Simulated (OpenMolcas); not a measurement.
# A workflow on Si

We compute a series of 9 runs (ROHF/def2-TZVPP, CASSCF(4,4)/def2-TZVPP, CASPT2(4,4)/def2-TZVPP, CASPT2[IPEA 0](4,4)/def2-TZVPP, SC-NEVPT2(4,4)/def2-TZVPP, PC-NEVPT2(4,4)/def2-TZVPP, MC-PDFT[tPBE](4,4)/def2-TZVPP, MC-PDFT[ftPBE](4,4)/def2-TZVPP, and more) of Si. 

Program for the calculation: OpenMolcas 26.06.

52 further runs of the same task are left out: 52 set aside as unsound or not needed.

### Step 1. The energy at ROHF/def2-TZVPP (run 1)

Contents of input.xyz:

```xyz
1

Si     0.000000     0.000000     0.000000
```

Contents of step1.input:

```
* Si Hartree-Fock
>>> EXPORT MOLCAS_PRINT=2
&GATEWAY
BasLib = $CurrDir
Coord = input.xyz
Basis = def2-TZVPP
Group = NoSym
&SEWARD
&SCF
UHF
Spin = 3
PrOrbitals = 1
&RASSCF
FileOrb = $Project.UnaOrb
Spin = 3
Nactel = 2 0 0
Inactive = 6
Ras2 = 2
OutOrbitals = Canonical
OrbListing = Nothing
```

The basis set def2-TZVPP is read from a file made from the Basis Set Exchange's data (not shown).

Run with:

```bash
$ export MOLCAS_MEM=1860
$ pymolcas step1.input > step1.log
```

Standard output:

```text
--- Start Module: gateway ---
[...]
--- Stop Module: gateway /rc=_RC_ALL_IS_WELL_ ---
[...]
      Basis functions           42
[...]
--- Start Module: scf ---
[...]
       Convergence after  20 Iterations
[...]
::    Total SCF energy                               -288.8508400172
[...]
      Total spin, S                                     1.0050164141
[...]
--- Stop Module: scf /rc=_RC_ALL_IS_WELL_ ---
[...]
--- Start Module: rasscf ---
[...]
      Number of active orbitals                  2
[...]
      Spin quantum number                      1.0
[...]
      Active orbitals                            2
[...]
      Number of CSFs                             1
[...]
      Number of root(s) required                 1
[...]
      Convergence after  7 iterations
[...]
      printout of CI-coefficients larger than  0.05 for root  1
      energy=    -288.846582
      conf/sym  11     Coeff  Weight
             1  uu   1.00000 1.00000
      Natural orbitals and occupation numbers for root  1
      sym 1:   1.000000   1.000000
      ************************************************************************************************************************
      *                                                    Final results                                                     *
[...]
::    RASSCF root number  1 Total energy:   -288.84658199
[...]
      Total electronic charge=   14.000000
      Total            charge=   -0.000000
[...]
      Dipole Moment (debye):
      Origin of the operator (angstrom)=    0.0000    0.0000    0.0000
                   X= -9.3702E-11               Y=  1.0789E-09               Z=  3.5871E-09           Total=  3.7471E-09
      Quadrupole Moment (debye*angstrom):
[...]
--- Stop Module: rasscf /rc=_RC_ALL_IS_WELL_ ---
[...]
```

It took 3.6 s on 1 thread of Intel Xeon Platinum 8259CL at 2.50GHz (Skylake/Cascade Lake), shared host; peak memory 0.38 GiB.

### Step 2. The Si atom: the energy at CASSCF(4,4)/def2-TZVPP (run 2)

input.xyz is that of step 1.

Contents of step2.input:

```
* Si CASSCF
>>> EXPORT MOLCAS_PRINT=2

&GATEWAY
 BASLIB = $CurrDir
 COORD = input.xyz
 BASIS = def2-TZVPP
 GROUP = NoSym

&SEWARD

&RASSCF
 FILEORB = $CurrDir/step1.RasOrb
 SPIN = 3
 NACTEL = 4 0 0
 INACTIVE = 5
 RAS2 = 4
 ORBLISTING = Nothing
```

The basis set def2-TZVPP is read from a file made from the Basis Set Exchange's data (not shown).

Run the same way, it converges to -288.85991 Eh (log not shown).

Runs 3 to 8 aren't shown in full; the table further down has their settings and results.

### Step 3. The Si atom: the energy at MRCI(4,4)/def2-TZVPP (run 9)

input.xyz is that of step 2.

Contents of step9.input:

```
&GATEWAY
  BasLib=$CurrDir
  Coord=input.xyz
  Basis=def2-TZVPP
  Group=NoSym

&SEWARD

&RASSCF
  FileOrb=$CurrDir/step2.RasOrb
  Spin=3
  Nactel=4 0 0
  Inactive=5
  Ras2=4
  OrbListing=Nothing

&MOTRA
  LumOrb
  Frozen=5

&GUGA
  Electrons=4
  Spin=3
  Inactive=0
  Active=4
  CIAll=1

&MRCI
  SDCI
```

The basis set def2-TZVPP is read from a file made from the Basis Set Exchange's data (not shown).

Run with:

```bash
$ export MOLCAS_MEM=1860
$ pymolcas step9.input > step9.log
```

Standard output:

```text
--- Start Module: gateway ---
[...]
--- Stop Module: gateway /rc=_RC_ALL_IS_WELL_ ---
[...]
      Basis functions           42
[...]
      Number of active orbitals                  4
[...]
      Spin quantum number                      1.0
[...]
      Active orbitals                            4
[...]
      Number of CSFs                            15
[...]
      Number of root(s) required                 1
[...]
      Convergence after  4 iterations
[...]
      printout of CI-coefficients larger than  0.05 for root  1
      energy=    -288.859908
      conf/sym  1111     Coeff  Weight
             1  2uu0  -0.98992 0.97993
            15  0uu2   0.14166 0.02007
      Natural orbitals and occupation numbers for root  1
      sym 1:   1.959864   1.000000   1.000000   0.040136
      ************************************************************************************************************************
      *                                                    Final results                                                     *
[...]
::    RASSCF root number  1 Total energy:   -288.85990763
[...]
      Dipole Moment (debye):
      Origin of the operator (angstrom)=    0.0000    0.0000    0.0000
                   X=  5.4938E-12               Y= -1.8269E-12               Z= -6.9352E-12           Total=  9.0342E-12
      Quadrupole Moment (debye*angstrom):
[...]
--- Start Module: guga ---
[...]
--- Start Module: mrci ---
[...]
       (But an ACPF correction will be computed)
       USE THE DEFAULT ACPF G-VALUE GFAC=  0.50000000000000000
[...]
                      CI ENERGY:  -288.92686924
[...]
                ACPF CORRECTION:    -0.00207762
[...]
      Total electronic charge=   14.000000
      Total            charge=    0.000000
[...]
     ACPF CORRECTION:     -0.00207762
[...]
  CI State   1     Total energy:   -288.92686924     QDav:     -0.00428829     QACPF:     -0.00207762
[...]
```

It took 3 s on 1 thread of Intel Xeon Platinum 8259CL at 2.50GHz (Skylake/Cascade Lake), shared host; peak memory 0.38 GiB.

### Step 4. Overview of the runs

```csv
run,level,active rule,inactive,energy (Eh),dipole moment (D) of the reference,wall time
1,ROHF/def2-TZVPP,–,–,-288.846582,0.00,3.6 s
2,"CASSCF(4,4)/def2-TZVPP",full valence,5,-288.859908,0.00,2.4 s
3,"CASPT2(4,4)/def2-TZVPP",full valence,5,-288.909292,0.00,2.5 s
4,"CASPT2[IPEA 0](4,4)/def2-TZVPP",full valence,5,-288.918974,0.00,2.4 s
5,"SC-NEVPT2(4,4)/def2-TZVPP",full valence,5,-288.911858,0.00,2.4 s
6,"PC-NEVPT2(4,4)/def2-TZVPP",full valence,5,-288.912060,0.00,2.4 s
7,"MC-PDFT[tPBE](4,4)/def2-TZVPP",full valence,5,-289.213670,0.00,2.8 s
8,"MC-PDFT[ftPBE](4,4)/def2-TZVPP",full valence,5,-289.278850,0.00,2.5 s
9,"MRCI(4,4)/def2-TZVPP",full valence,5,-288.926869,0.00,3 s
```

### Step 5. Outcome

| quantity | value |
| --- | --- |
| Si atom, run 9: total energy | -288.92687 Eh |
| Si atom, run 9: dipole moment (CASSCF density) | 0.00 D |

In words: Below the ROHF energy at the same shape and in the same basis (def2-TZVPP): CASSCF(4,4) -13.3 mEh; CASPT2(4,4) -62.7 mEh; CASPT2[IPEA 0](4,4) -72.4 mEh; SC-NEVPT2(4,4) -65.3 mEh; PC-NEVPT2(4,4) -65.5 mEh; MRCI(4,4) -80.3 mEh. Active-space methods hold only the correlation inside their space unless a perturbation or CI step follows. All runs together took 24 s, the longest 3.6 s.
